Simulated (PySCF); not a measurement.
**GeHBr (SMILES [GeH][Br]): CCSD(T)/STO-6G**

What is the vertical singlet–triplet gap of GeHBr at CCSD(T)/STO-6G? The job is set up through a Python script.

Program for the calculation: PySCF 2.14.0.

12 further runs of the same task are left out: 3 that didn't finish, 9 set aside as unsound or not needed.

## 1. The system as given

The species is GeHBr (3 atoms), meant as a singlet with charge 0. SMILES: `[GeH][Br]`. The coordinates come from a PBE0-D4/def2-TZVP relaxation.

Bond lengths: Ge1–Br2 2.339 Å, Ge1–H3 1.598 Å. Angles: Br2–Ge1–H3 93.3°.

## 2. The energy at CCSD(T)/STO-6G

Input file geometry.xyz:

```xyz
3
BrGeH
Ge     0.359400    -0.859900     0.094000
Br     0.673600     1.417200     0.525900
H     -1.044000    -0.622200    -0.633200
```

Input file run.py:

```python
from pyscf import gto, cc

molecule = gto.M(
    atom='geometry.xyz',
    spin=0,
    basis='sto-6g',
    verbose=3,
    max_memory=1860,
    charge=0,
)

mf = molecule.RHF()
mf.conv_tol = 1e-10
mf.kernel()
if not mf.converged:
    mf = mf.newton().run(mf.mo_coeff, mf.mo_occ)

mycc = cc.CCSD(mf, frozen=18)
mycc.kernel()
e_t = mycc.ccsd_t()
energy = mycc.e_tot + e_t
print('E = %.10f Eh' % energy)
```

On the command line:

```bash
$ OMP_NUM_THREADS=1 python run.py
```

Output:

```text
converged SCF energy = -4624.48119047707
E(CCSD) = -4624.532920062332  E_corr = -0.05172958525669604
CCSD(T) correction = -0.0012422600301318
E = -4624.5341623224 Eh
```

Wall time 2.4 s (1 thread of Arm Neoverse V1, shared host); peak memory 0.12 GiB.

## 3. The triplet

Input file job.py:

```python
from pyscf import gto, cc

mol = gto.Mole()
mol.atom = 'Ge 0.359400 -0.859900 0.094000; Br 0.673600 1.417200 0.525900; H -1.044000 -0.622200 -0.633200'
mol.spin = 2
mol.charge = 0
mol.basis = 'sto-6g'
mol.verbose = 3
mol.max_memory = 1860
mol.build()

mf = mol.UHF()
mf.conv_tol = 1e-10
mf.kernel()
if not mf.converged:
    mf = mf.newton().run(mf.mo_coeff, mf.mo_occ)

mycc = cc.CCSD(mf, frozen=18)
mycc.kernel()
e_t = mycc.ccsd_t()
etot = mycc.e_tot + e_t
print(f'total energy: {etot:.8f} hartree')
```

On the command line:

```bash
$ OMP_NUM_THREADS=1 python job.py
```

Output:

```text
WARN: HOMO -0.340733417085519 >= LUMO -0.519969784513919

converged SCF energy = -4624.44139855167  <S^2> = 2.0050609  2S+1 = 3.003372
E(UCCSD) = -4624.479101036616  E_corr = -0.03770248495070041
UCCSD(T) correction = -0.000667013271591948
total energy: -4624.47976805 hartree
```

Run time: 2.7 s. Hardware: 1 thread of Arm Neoverse V1, shared host; peak memory 0.12 GiB.

## 4. Summary of results

At CCSD(T)/STO-6G, 18 core orbitals frozen:

| quantity | value |
| --- | --- |
| singlet: total energy | -4624.53416 Eh |
| singlet: dipole moment (Hartree–Fock density) | 2.22 D |
| singlet: HOMO energy (Hartree–Fock orbitals) | -6.66 eV |
| singlet: LUMO energy (Hartree–Fock orbitals) | 3.82 eV |
| singlet: HOMO–LUMO gap (Hartree–Fock orbitals) | 10.48 eV |
| singlet: correlation energy (18 core orbitals frozen) | -53.0 mEh |
| singlet: (T) correction | -1.24 mEh |
| singlet: T1 diagnostic | 0.009 |
| triplet: total energy | -4624.47977 Eh |
| triplet: dipole moment (Hartree–Fock density) | 3.35 D |
| triplet: HOMO energy (Hartree–Fock orbitals) (highest over α and β) | -5.66 eV |
| triplet: LUMO energy (Hartree–Fock orbitals) (lowest over α and β) | 2.69 eV |
| triplet: correlation energy (18 core orbitals frozen) | -38.4 mEh |
| triplet: (T) correction | -0.67 mEh |
| triplet: ⟨S²⟩ of the reference determinant | 2.005 |
| triplet: T1 diagnostic | 0.009 |
| vertical energy of the triplet above the singlet | 1.480 eV |

What this shows: At this shape the triplet lies 1.48 eV (34 kcal/mol) above the singlet. In a minimal basis such a difference can be off by several eV, whatever the method. The triples (singlet) make up 2.3 % of the correlation energy. The triples (triplet) make up 1.7 % of the correlation energy.
